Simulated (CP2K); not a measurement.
# BSiCl2F3 (SMILES F[Si](F)(F)B(Cl)Cl): MNDO

Aim: the vertical singlet–triplet gap of BSiCl2F3 at MNDO, from 2 runs. 

The results are computed with CP2K 2026.2.

2 further runs of the same task are left out: 2 set aside as unsound or not needed.

## Step 1: The system as given

BSiCl2F3: 7 atoms, total charge 0, spin state singlet. As SMILES, `F[Si](F)(F)B(Cl)Cl`. The coordinates come from a PBE0-D4/def2-TZVP relaxation.

Bond lengths: F1–Si2 1.577 Å, Si2–F3 1.578 Å, Si2–F4 1.578 Å, Si2–B5 2.010 Å, B5–Cl6 1.732 Å, B5–Cl7 1.734 Å. Angles: F1–Si2–F3 107.5°, F1–Si2–F4 107.5°, F1–Si2–B5 112.4°, F3–Si2–F4 107.6°, F3–Si2–B5 110.8°, F4–Si2–B5 110.8°, Si2–B5–Cl6 120.9°, Si2–B5–Cl7 118.7°, Cl6–B5–Cl7 120.3°.

## Step 2: Energy and forces at MNDO

File mol.inp:

```
&GLOBAL
 PROJECT_NAME mol
 RUN_TYPE ENERGY_FORCE
 PRINT_LEVEL MEDIUM
&END GLOBAL

&FORCE_EVAL
 METHOD Quickstep
 &DFT
  &QS
   METHOD MNDO
   EPS_DEFAULT 1.0E-10
   &SE
    &COULOMB
     CUTOFF [angstrom] 50
     RC_RANGE [angstrom] 0
    &END COULOMB
    &EXCHANGE
     CUTOFF [angstrom] 50
     RC_RANGE [angstrom] 0
    &END EXCHANGE
   &END SE
  &END QS
  &POISSON
   PERIODIC NONE
   POISSON_SOLVER ANALYTIC
  &END POISSON
  &SCF
   SCF_GUESS ATOMIC
   EPS_SCF 1.0E-07
   MAX_SCF 80
   &DIAGONALIZATION
    ALGORITHM STANDARD
   &END DIAGONALIZATION
   &MIXING
    METHOD DIRECT_P_MIXING
    ALPHA 0.4
   &END MIXING
  &END SCF
  &PRINT
   &MOMENTS
    PERIODIC F
    REFERENCE COM
    MAX_MOMENT 1
   &END MOMENTS
   &MO ON
    ENERGIES T
    OCCUPATION_NUMBERS T
    NDIGITS 6
    &EACH
     QS_SCF 0
    &END EACH
    ADD_LAST NUMERIC
   &END MO
   &HIRSHFELD OFF
   &END HIRSHFELD
  &END PRINT
 &END DFT
 &SUBSYS
  &CELL
   ABC 12.6 14.1 13.7
   PERIODIC NONE
  &END CELL
  &COORD
   F     -0.114000    -1.091400     1.756700
   Si     0.185100    -0.818500     0.232700
   F     -0.671100    -1.842800    -0.609200
   F      1.708200    -1.148400    -0.017900
   B     -0.232900     1.072700    -0.304800
   Cl    -0.847000     2.210600     0.847700
   Cl     0.033000     1.550000    -1.950900
  &END COORD
  &TOPOLOGY
   &CENTER_COORDINATES
   &END CENTER_COORDINATES
  &END TOPOLOGY
 &END SUBSYS
 &PRINT
  &FORCES ON
  &END FORCES
 &END PRINT
&END FORCE_EVAL
```

Started as:

```
$ OMP_NUM_THREADS=1 cp2k.psmp mol.inp > mol.out
```

What it wrote (excerpt; [...] marks lines left out):

```text
CP2K| version string:                                       CP2K version 2026.2
[...]
 GLOBAL| Method name                                                        CP2K
[...]
 GLOBAL| Run type                                                   ENERGY_FORCE
[...]
                             - Atoms:                                          7
[...]
                             - Spherical basis functions:                     28
[...]
 Number of electrons:                                                         42
[...]
     1 P_Mix/Diag. 0.40E+00    0.0     0.69824885       -79.6485232891 -7.96E+01
[...]
    17 DIIS/Diag.  0.97E-07    0.0     0.00000008       -85.0124481807 -5.97E-12
  *** SCF run converged in    17 steps ***
  Core-core repulsion energy [eV]:                           3581.51363194975193
  Core Hamiltonian energy [eV]:                             -3947.54913246027400
  Two-electron integral energy [eV]:                        -3894.54171904057694
  Electronic energy [eV]:                                   -5894.81999198056201
  Total energy [eV]:                                        -2313.30636003081054
  Atomic reference energy [eV]:                              2298.99848652230685
  Heat of formation [kcal/mol]:                              -329.94742755728242
[...]
 SE_DIPOLE| Moment [Debye]          0.21755960      -0.84314062       0.11976794
 SE_DIPOLE| Derivative [a.u.]       0.00000000       0.00000000       0.00000000
 ENERGY| Total FORCE_EVAL ( QS ) energy [hartree]            -85.012448180706798
 FORCES| Atomic forces [hartree/bohr]
 FORCES|   Atom     x               y               z               |f|
 FORCES|      1 -3.01337637E-04 -8.28664561E-03  1.09137687E-02   1.37065549E-02
 FORCES|      2 -6.70225317E-03  3.20010319E-02 -1.01942257E-02   3.42477514E-02
 FORCES|      3 -4.12188120E-03 -1.20835223E-02 -2.63277747E-03   1.30358326E-02
 FORCES|      4  1.02564906E-02 -7.83945204E-03  9.75593267E-04   1.29462114E-02
 FORCES|      5  4.86457787E-03 -2.20109225E-02  6.24149691E-03   2.33901926E-02
 FORCES|      6 -4.94572663E-03  1.12769571E-02  6.77717331E-03   1.40556057E-02
 FORCES|      7  9.50130129E-04  6.94255343E-03 -1.20810291E-02   1.39661398E-02
 FORCES| Sum     1.29063427E-15  7.77156117E-16  1.80411242E-16
 FORCES| Total atomic force                                       1.51731890E-15
[...]
```

Wall time 0.47 s (1 thread of Arm Neoverse N1, shared host); peak memory 0.14 GiB.

## Step 3: The triplet at the same level

File gas.inp:

```
&global
  project gas
  run_type ENERGY_FORCE
  print_level MEDIUM
&end
&force_eval
  method Quickstep
  &dft
    multiplicity 3
    uks T
    &qs
      method MNDO
      eps_default 1.0E-10
      &se
        &coulomb
          cutoff [angstrom] 50
          rc_range [angstrom] 0
        &end
        &exchange
          cutoff [angstrom] 50
          rc_range [angstrom] 0
        &end
      &end
    &end
    &poisson
      periodic NONE
      poisson_solver ANALYTIC
    &end
    &scf
      scf_guess ATOMIC
      eps_scf 1.0E-07
      max_scf 150
      added_mos 4
      &diagonalization
        algorithm STANDARD
      &end
      &mixing
        method DIRECT_P_MIXING
        alpha 0.4
      &end
    &end
    &print
      &moments
        periodic F
        reference COM
        max_moment 1
      &end
      &mo ON
        energies T
        occupation_numbers T
        ndigits 6
        &each
          qs_scf 0
        &end
        add_last NUMERIC
      &end
      &hirshfeld OFF
      &end
    &end
  &end
  &subsys
    &cell
      abc 12.6 14.1 13.7
      periodic NONE
    &end
    &coord
      F     -0.114000    -1.091400     1.756700
      Si     0.185100    -0.818500     0.232700
      F     -0.671100    -1.842800    -0.609200
      F      1.708200    -1.148400    -0.017900
      B     -0.232900     1.072700    -0.304800
      Cl    -0.847000     2.210600     0.847700
      Cl     0.033000     1.550000    -1.950900
    &end
    &topology
      &center_coordinates
      &end
    &end
  &end
  &print
    &forces ON
    &end
  &end
&end
```

Started as:

```
$ OMP_NUM_THREADS=1 cp2k.psmp gas.inp > gas.out
```

What it wrote (excerpt; [...] marks lines left out):

```text
CP2K| version string:                                       CP2K version 2026.2
[...]
 GLOBAL| Method name                                                        CP2K
[...]
 GLOBAL| Run type                                                   ENERGY_FORCE
[...]
                             - Atoms:                                          7
[...]
                             - Spherical basis functions:                     28
[...]
 Number of electrons:                                                         22
[...]
     1 P_Mix/Diag. 0.40E+00    0.0     0.61822011       -79.6485232891 -7.96E+01
[...]
    34 DIIS/Diag.  0.66E-07    0.0     0.00000009       -84.8898275162 -9.95E-14
  *** SCF run converged in    34 steps ***
  Core-core repulsion energy [eV]:                           3581.51363194975193
  Core Hamiltonian energy [eV]:                             -3937.18137847259732
  Two-electron integral energy [eV]:                        -3908.60387107715542
  Electronic energy [eV]:                                   -5891.48331401117593
  Total energy [eV]:                                        -2309.96968206142310
  Atomic reference energy [eV]:                              2298.99848652230685
  Heat of formation [kcal/mol]:                              -253.00179954819771
[...]
 SE_DIPOLE| Moment [Debye]          0.46008883      -2.01459217       0.51689622
 SE_DIPOLE| Derivative [a.u.]       0.00000000       0.00000000       0.00000000
 ENERGY| Total FORCE_EVAL ( QS ) energy [hartree]            -84.889827516246086
 FORCES| Atomic forces [hartree/bohr]
 FORCES|   Atom     x               y               z               |f|
 FORCES|      1 -3.98544400E-04 -8.96339941E-03  1.21054353E-02   1.50679438E-02
 FORCES|      2  3.90076031E-03 -1.59458216E-02  3.39400794E-03   1.67631872E-02
 FORCES|      3 -4.47560850E-03 -1.26394975E-02 -3.20230999E-03   1.37855997E-02
 FORCES|      4  1.10478601E-02 -8.05446372E-03  6.90809716E-04   1.36896610E-02
 FORCES|      5 -1.56405040E-02  7.14361449E-02 -2.09236774E-02   7.60627928E-02
 FORCES|      6 -1.13505708E-03 -9.77096940E-03  1.61864787E-02   1.89410213E-02
 FORCES|      7  6.70109351E-03 -1.60619933E-02 -8.25074426E-03   1.92605053E-02
 FORCES| Sum    -3.88578059E-16 -8.32667268E-16 -2.08166817E-16
 FORCES| Total atomic force                                       9.42157689E-16
[...]
```

It took 0.56 s on 1 thread of Arm Neoverse N1, shared host; peak memory 0.14 GiB.

## Step 4: Results

At MNDO:

```
                                          quantity            value
                             singlet: total energy     -85.01245 Eh
                            singlet: dipole moment           0.88 D
                              singlet: HOMO energy        -11.99 eV
singlet: heat of formation at this unrelaxed shape  -329.9 kcal/mol
                 singlet: largest force on an atom       1.761 eV/Å
                             triplet: total energy     -84.88983 Eh
                            triplet: dipole moment           2.13 D
       triplet: HOMO energy (highest over α and β)         -8.89 eV
        triplet: LUMO energy (lowest over α and β)         -5.08 eV
triplet: heat of formation at this unrelaxed shape  -253.0 kcal/mol
                 triplet: largest force on an atom       3.911 eV/Å
  vertical energy of the triplet above the singlet         3.337 eV
```

**Reading.** At this shape the triplet lies 3.34 eV (77 kcal/mol) above the singlet. The largest force (singlet) is 1.76 eV/Å: the shape isn't a stationary point for this species at this level.
